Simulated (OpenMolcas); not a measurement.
# A workflow on CH6O3Sn (SMILES C[Sn](O)(O)O)

Aim: the energy (HF/ANO-RCC-MB), then a single-point energy (CASSCF(2,2)/ANO-RCC-VDZP), then an energy scan (CASPT2(2,2)/ANO-RCC-VDZP), then the energy along one coordinate (SC-NEVPT2(2,2)/ANO-RCC-VDZP), then the energy along one coordinate (MC-PDFT[tPBE](2,2)/ANO-RCC-VDZP) of CH6O3Sn. 

The calculation is run with OpenMolcas 26.06.

### Step 1. The structure to begin with

CH6O3Sn has 11 atoms, charge 0, and is taken as a singlet. SMILES: `C[Sn](O)(O)O`. Geometry: relaxed at PBE0-D4/def2-TZVP. This is one conformer, not always the lowest.

Bond lengths: C1–Sn2 2.109 Å, Sn2–O3 1.959 Å, Sn2–O4 1.959 Å, Sn2–O5 1.959 Å, C1–H6 1.089 Å, C1–H7 1.089 Å, C1–H8 1.089 Å, O3–H9 0.961 Å, O4–H10 0.961 Å, O5–H11 0.961 Å. Some angles: C1–Sn2–O3 112.6°, C1–Sn2–O4 112.6°, C1–Sn2–O5 112.6°, O3–Sn2–O4 106.2°, O3–Sn2–O5 106.2°, O4–Sn2–O5 106.2°, Sn2–C1–H6 109.0°, Sn2–C1–H7 109.1°, Sn2–C1–H8 109.0°, Sn2–O3–H9 111.8°.

### Step 2. The energy at HF/ANO-RCC-MB (DKH2) (run 1)

The input, geom.xyz:

```xyz
11

C     -1.634780     0.821450     0.161210
Sn     0.242220    -0.121540    -0.023890
O      0.658370    -1.274060     1.505120
O      1.718000     1.160190    -0.160160
O      0.358560    -1.259930    -1.614460
H     -1.512400     1.751180     0.714920
H     -2.026840     1.031120    -0.832930
H     -2.314250     0.158830     0.695300
H      1.532360    -1.093390     1.861260
H      2.293460     0.964390    -0.904370
H      0.685300    -2.138250    -1.402000
```

The input, step1.input:

```
>>> EXPORT MOLCAS_PRINT=2
&GATEWAY
COORD
geom.xyz
BASIS
ANO-RCC-MB
GROUP
NoSym
&SEWARD
&SCF
PRORBITALS
0
&LOCALISATION
OCCUPIED
FREEZE
PIPEK-MEZEY
&LOCALISATION
FILEORB
$Project.LocOrb
VIRTUAL
PIPEK-MEZEY
```

The run is started by

```console
$ export MOLCAS_MEM=1860
$ pymolcas step1.input > step1.log
```

Log (excerpt; [...] marks lines left out):

```text
--- Start Module: gateway ---
[...]
--- Stop Module: gateway /rc=_RC_ALL_IS_WELL_ ---
[...]
      Basis functions           53
[...]
       Convergence after  10 Iterations
[...]
::    Total SCF energy                              -6438.3193440178
[...]
      Total spin, S                                     0.0000000000
[...]
      Total electronic charge=   86.000000
      Total            charge=   -0.000000
[...]
      Dipole Moment (debye):
      Origin of the operator (angstrom)=    0.2787   -0.1399   -0.0275
                   X= -2.4043E-02               Y=  1.0907E-02               Z=  1.3220E-03           Total=  2.6434E-02
      Quadrupole Moment (debye*angstrom):
[...]
--- Start Module: localisation ---
[...]
--- Stop Module: localisation /rc=_RC_ALL_IS_WELL_ ---
--- Start Module: localisation ---
[...]
--- Stop Module: localisation /rc=_RC_ALL_IS_WELL_ ---
[...]
```

It took 9.6 s on 1 thread of Arm Neoverse V1, shared host; peak memory 0.41 GiB.

### Step 3. The energy at CASSCF(2,2)/ANO-RCC-VDZP (DKH2, RICD fitting) (run 2)

geom.xyz is that of step 2.

The input, step2.inp:

```
* CH6O3Sn CASSCF
>>> EXPORT MOLCAS_PRINT=2
&GATEWAY
Coord
geom.xyz
Basis
ANO-RCC-MB
Group
NoSym
&SEWARD
&RASSCF
FileOrb
$CurrDir/step1.LocOrb
Alter
2
1 35 43
1 44 48
Spin
1
Nactel
2 0 0
Inactive
42
Ras2
2
OrbListing
Nothing
>>> COPY $Project.RunFile RUNFIL1
>>> COPY $Project.RasOrb INPORB
&GATEWAY
Coord
geom.xyz
Basis
ANO-RCC-VDZP
Group
NoSym
RICD
&SEWARD
>>> COPY $Project.RunFile RUNFIL2
&EXPBAS
&RASSCF
FileOrb
$Project.ExpOrb
Spin
1
Nactel
2 0 0
Inactive
42
Ras2
2
OrbListing
Nothing
```

The run is started by

```console
$ export MOLCAS_MEM=1860
$ pymolcas step2.inp > step2.log
```

Log (excerpt; [...] marks lines left out):

```text
--- Start Module: gateway ---
[...]
      Basis functions           53
[...]
      Number of active orbitals                  2
[...]
      Spin quantum number                      0.0
[...]
      Active orbitals                            2
[...]
      Number of CSFs                             3
[...]
      Number of root(s) required                 1
[...]
      Convergence after 11 iterations
[...]
      printout of CI-coefficients larger than  0.05 for root  1
      energy=   -6438.333417
      conf/sym  11     Coeff  Weight
             1  20   0.99563 0.99128
             3  02  -0.09337 0.00872
      Natural orbitals and occupation numbers for root  1
      sym 1:   1.982565   0.017435
      ************************************************************************************************************************
      *                                                    Final results                                                     *
[...]
::    RASSCF root number  1 Total energy:  -6438.33341726
[...]
      Basis functions          129
[...]
      Convergence after 13 iterations
[...]
::    RASSCF root number  1 Total energy:  -6438.73548505
[...]
      Total electronic charge=   86.000000
      Total            charge=   -0.000000
[...]
```

Run time: 38 s. Hardware: 1 thread of Arm Neoverse V1, shared host; peak memory 0.41 GiB.

### Step 4. The energy along one coordinate at CASPT2(2,2)/ANO-RCC-VDZP (DKH2, RICD fitting, ipea shift 0.25 Eh, pt2 variant SS) (run 3)

The input, step3.inp:

```
>>> COPY $CurrDir/step2.RasOrb $Project.RasOrb
>>> ForEach K in (1, 2, 3, 4, 5, 6, 7, 8, 9)
&GATEWAY
Coord = $CurrDir/point$K.xyz
Basis = ANO-RCC-VDZP
Group = NoSym
RICD
&SEWARD
&RASSCF
FileOrb = $Project.RasOrb
Spin = 1
Nactel = 2 0 0
Inactive = 42
Ras2 = 2
OrbListing = Nothing
&CASPT2
Imaginary = 0.2
Frozen = 22
>>> EndDo
```

The run is started by

```console
$ export MOLCAS_MEM=1860
$ pymolcas step3.inp > step3.log
```

Log:

```text
--- Start Module: gateway ---

                                              &GATEWAY

                       available to each process: 1.9 GB of memory, 1 thread

++    Symmetry information:
      ---------------------

                    Character Table for C1

                             E
                    a        1  x, y, xy, Rz, z, xz, Ry, yz, Rx, I
--

++    Basis set information:
      ----------------------

      Basis set label: C.ANO-RCC...3S2P1D.

      Electronic valence basis set:
      ------------------
      Associated Effective Charge   6.000000 au
      Associated Actual Charge      6.000000 au
      Nuclear Model: Point charge

      Shell  nPrim  nBasis  Cartesian Spherical Contaminant
         s      14       3        X
         p       9       2        X
         d       4       1                 X

      Basis set label: SN.ANO-RCC...6S5P3D1F.

      Electronic valence basis set:
      ------------------
      Associated Effective Charge  50.000000 au
      Associated Actual Charge     50.000000 au
      Nuclear Model: Point charge

      Shell  nPrim  nBasis  Cartesian Spherical Contaminant
         s      22       6        X
         p      19       5        X
         d      13       3                 X
         f       5       1                 X

      Basis set label: O.ANO-RCC...3S2P1D.

      Electronic valence basis set:
      ------------------
      Associated Effective Charge   8.000000 au
      Associated Actual Charge      8.000000 au
      Nuclear Model: Point charge

      Shell  nPrim  nBasis  Cartesian Spherical Contaminant
         s      14       3        X
         p       9       2        X
         d       4       1                 X

      Basis set label: H.ANO-RCC...2S1P.

      Electronic valence basis set:
      ------------------
      Associated Effective Charge   1.000000 au
      Associated Actual Charge      1.000000 au
      Nuclear Model: Point charge

      Shell  nPrim  nBasis  Cartesian Spherical Contaminant
         s       8       2        X
         p       4       1        X
--

++    Molecular structure info:
      -------------------------

                    ************************************************
                    **** Cartesian Coordinates / bohr, angstrom ****
                    ************************************************

     Center  Label                x              y              z                     x              y              z
        1      C1              -3.066135       1.728202       0.409394             -1.622529       0.914525       0.216642
        2      SN2              0.480880      -0.053791       0.059606              0.254471      -0.028465       0.031542
        3      O3               1.267290      -2.231738       2.949016              0.670621      -1.180985       1.560552
[... 7 lines of this table left out ...]
       11      H11              1.318180      -3.864821      -2.544645              0.697551      -2.045175      -1.346568

                    ***************************************
                    *    InterNuclear Distances / bohr    *
                    ***************************************

               1 C1            2 SN2           3 O3            4 O4            5 O5            6 H6
    1 C1       0.000000
    2 SN2      3.984868        0.000000
    3 O3       6.396044        3.702781        0.000000
    4 O4       6.396983        3.702768        5.922278        0.000000
[... 6 lines of this table left out ...]
   11 H11      7.696133        4.691177        5.731479        6.940299        1.815853        9.169735

               7 H7            8 H8            9 H9           10 H10          11 H11
    7 H7       0.000000
    8 H8       3.369325        0.000000
    9 H9       9.342227        7.955708        0.000000
   10 H10      8.166274        9.341989        6.671146        0.000000
   11 H11      7.955826        8.165835        6.669986        6.670543        0.000000

                    *******************************************
                    *    InterNuclear Distances / angstrom    *
                    *******************************************

               1 C1            2 SN2           3 O3            4 O4            5 O5            6 H6
    1 C1       0.000000
    2 SN2      2.108701        0.000000
    3 O3       3.384641        1.959427        0.000000
    4 O4       3.385138        1.959420        3.133935        0.000000
[... 6 lines of this table left out ...]
   11 H11      4.072618        2.482464        3.032968        3.672648        0.960908        4.852415

               7 H7            8 H8            9 H9           10 H10          11 H11
    7 H7       0.000000
    8 H8       1.782970        0.000000
    9 H9       4.943694        4.209979        0.000000
   10 H10      4.321406        4.943568        3.530218        0.000000
   11 H11      4.210042        4.321174        3.529605        3.529899        0.000000

                    **************************************
                    *    Valence Bond Angles / degree    *
                    **************************************
                          Atom centers                 Phi
                      6 H6       1 C1       7 H7       109.89
                      6 H6       1 C1       8 H8       109.89
                      7 H7       1 C1       8 H8       109.89
--

            Nuclear Potential Energy            561.09302898 au

--- Stop Module: gateway /rc=_RC_ALL_IS_WELL_ ---
--- Module gateway spent 6 seconds ---

--- Start Module: seward ---

                                              &SEWARD

[... 135 lines left out ...]
      Convergence after 10 iterations
[... 12 lines left out ...]
      conf/sym  11     Coeff  Weight
[... 14 lines left out ...]
      RASSCF energy for state  1                  -6438.72416026
[... 42 lines left out ...]
      Dipole Moment (debye):
[... 134 lines left out ...]
      Imaginary shift                            0.20
[... 51 lines left out ...]
      Total energy:           -6439.8866901385
[... 295 lines left out ...]
                                         RASSCF iterations: Energy and convergence statistics
[... 22 lines left out ...]
      energy=   -6438.735485
[... 11 lines left out ...]
++    Final optimization conditions:
[... 17 lines left out ...]
      Von Neumann Entropy (Root   1) =  0.06954
[... 121 lines left out ...]
 ###    WARNING: User changed nr of frozen orbitals.                         ###
[... 89 lines left out ...]
      Reference energy:       -6438.7354846455
[... 230 lines left out ...]
      Nuclear repulsion energy =  559.80932105
[... 90 lines left out ...]
      printout of CI-coefficients larger than  0.05 for root  1
[... 9 lines left out ...]
      *                                                    Final results                                                     *
[... 19 lines left out ...]
::    RASSCF root number  1 Total energy:  -6438.73115234
[... 110 lines left out ...]
      Spin density orbitals for root   1 are written to the SPDORB.1 file
[... 98 lines left out ...]
  FINAL CASPT2 RESULT:
[... 25 lines left out ...]
::    CASPT2 Root  1     Total energy:  -6439.89202589
[... 294 lines left out ...]
      Note: transformation to natural orbitals
[... 8 lines left out ...]
      Natural orbitals and occupation numbers for root  1
[... 20 lines left out ...]
      Final state energy(ies):
[... 112 lines left out ...]
      Natural orbitals for root   1 are written to the RASORB.1 file
[... 72 lines left out ...]
 Compute H0 matrices for state    1
[... 34 lines left out ...]
      Reference weight:           0.75852
[... 304 lines left out ...]
      Convergence after 11 iterations
[... 12 lines left out ...]
      conf/sym  11     Coeff  Weight
[... 14 lines left out ...]
      RASSCF energy for state  1                  -6438.67634850
[... 42 lines left out ...]
      Dipole Moment (debye):
[... 134 lines left out ...]
      Imaginary shift                            0.20
[... 49 lines left out ...]
      Total energy:           -6439.8334434699
[... 293 lines left out ...]
                                         RASSCF iterations: Energy and convergence statistics
[... 22 lines left out ...]
      energy=   -6438.636874
[... 11 lines left out ...]
++    Final optimization conditions:
[... 17 lines left out ...]
      Von Neumann Entropy (Root   1) =  0.38066
[... 121 lines left out ...]
 ###    WARNING: User changed nr of frozen orbitals.                         ###
[... 87 lines left out ...]
      Reference energy:       -6438.6368744514
[... 228 lines left out ...]
      Nuclear repulsion energy =  555.92306631
[... 90 lines left out ...]
      printout of CI-coefficients larger than  0.05 for root  1
[... 9 lines left out ...]
      *                                                    Final results                                                     *
[... 19 lines left out ...]
::    RASSCF root number  1 Total energy:  -6438.60326751
[... 110 lines left out ...]
      Spin density orbitals for root   1 are written to the SPDORB.1 file
[... 96 lines left out ...]
  FINAL CASPT2 RESULT:
[... 25 lines left out ...]
::    CASPT2 Root  1     Total energy:  -6439.75441823
[... 292 lines left out ...]
      Note: transformation to natural orbitals
[... 8 lines left out ...]
      Natural orbitals and occupation numbers for root  1
[... 20 lines left out ...]
      Final state energy(ies):
[... 111 lines left out ...]
      Natural orbitals for root   1 are written to the RASORB.1 file
[... 72 lines left out ...]
 Compute H0 matrices for state    1
[... 32 lines left out ...]
      Reference weight:           0.75930
[... 302 lines left out ...]
      Convergence after 10 iterations
[... 12 lines left out ...]
      conf/sym  11     Coeff  Weight
[... 14 lines left out ...]
      RASSCF energy for state  1                  -6438.57085576
[... 42 lines left out ...]
      Dipole Moment (debye):
[... 56 lines left out ...]
      NBO located      1.000 non-bonded electrons on atom SN2
      NBO located      1.000 non-bonded electrons on atom SN2
      NBO located      1.000 non-bonded electrons on atom SN2
      NBO located      1.000 non-bonded electrons on atom SN2
      NBO located      1.000 non-bonded electrons on atom SN2
      NBO located      1.000 non-bonded electrons on atom SN2
      NBO located      1.000 non-bonded electrons on atom SN2
      NBO located      1.000 non-bonded electrons on atom SN2
      NBO located      1.000 non-bonded electrons on atom SN2
      NBO located      1.000 non-bonded electrons on atom SN2
      NBO located      1.000 non-bonded electrons on atom SN2
      NBO located      1.000 non-bonded electrons on atom SN2
      NBO located      1.000 non-bonded electrons on atom SN2
      NBO located      0.999 non-bonded electrons on atom O3
      NBO located      0.999 non-bonded electrons on atom O4
      NBO located      0.999 non-bonded electrons on atom O5
      The remaining   17.187 electrons are to be considered as diffuse
--

--

      Average orbitals are written to the RASORB file
      Natural orbitals for root   1 are written to the RASORB.1 file
      Spin density orbitals for root   1 are written to the SPDORB.1 file

--- Stop Module: rasscf /rc=_RC_ALL_IS_WELL_ ---
--- Module rasscf spent 11 seconds ---

--- Start Module: caspt2 ---

                                              &CASPT2

                       available to each process: 1.9 GB of memory, 1 thread

 ###############################################################################
 ###    WARNING: User changed nr of frozen orbitals.                         ###
 ###############################################################################

++    Wave function specifications:
      -----------------------------

      Number of closed shell electrons          40
      Number of electrons in active shells       2
      Max number of holes in RAS1 space          0
      Max number of electrons in RAS3 space      0
      Number of inactive orbitals               20
      Number of active orbitals                  2
      Number of secondary orbitals              85
      Spin quantum number                      0.0
      State symmetry                             1
      Number of CSFs                             3
      Number of CASSCF root(s) available         1
      CASPT2 state passed to geometry opt.       1
      A file JOBMIX will be created
      This is a CASSCF or RASSCF reference function
--

++    Orbital specifications:
      -----------------------

      Symmetry species                           1
                                                 a
      Frozen orbitals                           22
      Inactive orbitals                         20
      Active orbitals                            2
      Secondary orbitals                        85
      Deleted orbitals                           0
      Number of basis functions                129
--

++    CASPT2 specifications:
      ----------------------

      Type of calculation                        SS-CASPT2
      Fock operator                              state-specific
      IPEA shift                                 0.25
      Real shift                                 0.00
      Imaginary shift                            0.20
      The input orbitals will be transformed to quasi-canonical
--

--------------------------------------------------------------------------------
 Estimated memory requirements:
  POLY3 :                   250070
  RHS:                     1830896
  SIGMA :                  1785100
  PRPCTL:                        0
 Available workspace:    232480062

++ CASPT2 computation for group   1

********************************************************************************
 Multi-State initialization phase begins for group   1
--------------------------------------------------------------------------------
********************************************************************************
 Compute H0 matrices for state    1
--------------------------------------------------------------------------------
--------------------------------------------------------------------------------
 H0 matrices have been computed.

********************************************************************************
  CASPT2 EQUATION SOLUTION
--------------------------------------------------------------------------------

  Total nr of CASPT2 parameters:
   Before reduction:     1832645
   After  reduction:     1813725

 Variance of |WF0>:       5.1362415068

 The contributions to the second order correlation energy in atomic units.
-----------------------------------------------------------------------------------------------------------------------------
  IT.      VJTU        VJTI        ATVX        AIVX        VJAI        BVAT        BJAT        BJAI        TOTAL       RNORM
-----------------------------------------------------------------------------------------------------------------------------
   1    -0.000000   -0.000046   -0.000000   -0.006076   -0.008098   -0.000201   -0.034268   -1.092300   -1.140989    0.001274
   2    -0.000000   -0.000047   -0.000000   -0.006120   -0.008103   -0.000201   -0.034305   -1.092313   -1.141090    0.000136
   3    -0.000000   -0.000047   -0.000000   -0.006121   -0.008102   -0.000201   -0.034304   -1.092312   -1.141087    0.000019
   4    -0.000000   -0.000047   -0.000000   -0.006120   -0.008102   -0.000201   -0.034304   -1.092311   -1.141086    0.000002
-----------------------------------------------------------------------------------------------------------------------------

  FINAL CASPT2 RESULT:

      Reference energy:       -6438.5708557641
      E2 (Non-variational):      -1.1410857512
      Shift correction:          -0.0044009221
      E2 (Variational):          -1.1454866733
      Total energy:           -6439.7163424374
      Residual norm:              0.0000002850
      Reference weight:           0.76021

      Contributions to the CASPT2 correlation energy
      Active & Virtual Only:         -0.0002006666
      One Inactive Excited:          -0.0404243564
      Two Inactive Excited:          -1.1004607283

++ Denominators, etc.
--------------------------------------------------------------------------------------------------------------
 Report on small energy denominators, large coefficients, and large energy contributions.
CASE  SYMM ACTIVE-MIX  NON-ACTIVE INDICES          DENOMINATOR     RHS VALUE       COEFFICIENT     CONTRIBUTION
--

   (Skipping property calculation,
    use PROP keyword to activate)
--

  Total CASPT2 energies:
::    CASPT2 Root  1     Total energy:  -6439.71634244

  A NEW JOBIPH FILE NAMED 'JOBMIX' IS PREPARED.
********************************************************************************
--- Stop Module: caspt2 /rc=_RC_ALL_IS_WELL_ ---
--- Module caspt2 spent 4 seconds ---

>>> END FOREACH

.##################.
.# Happy landing! #.
.##################.

    Timing: Wall=279.18 User=261.31 System=17.69
```

Wall time 4.7 min (1 thread of Arm Neoverse V1, shared host); peak memory 0.37 GiB.

The scan, from its lowest point:

| H6–C1 (Å) | energy (kJ/mol) |
| --- | --- |
| 0.980 | 27.7 |
| 1.089 | 0.0 |
| 1.198 | 13.7 |
| 1.361 | 70.8 |
| 1.579 | 167.5 |
| 1.851 | 278.6 |
| 2.178 | 375.0 |
| 2.614 | 443.3 |
| 3.267 | 475.0 |

[end of part 1 of 3]
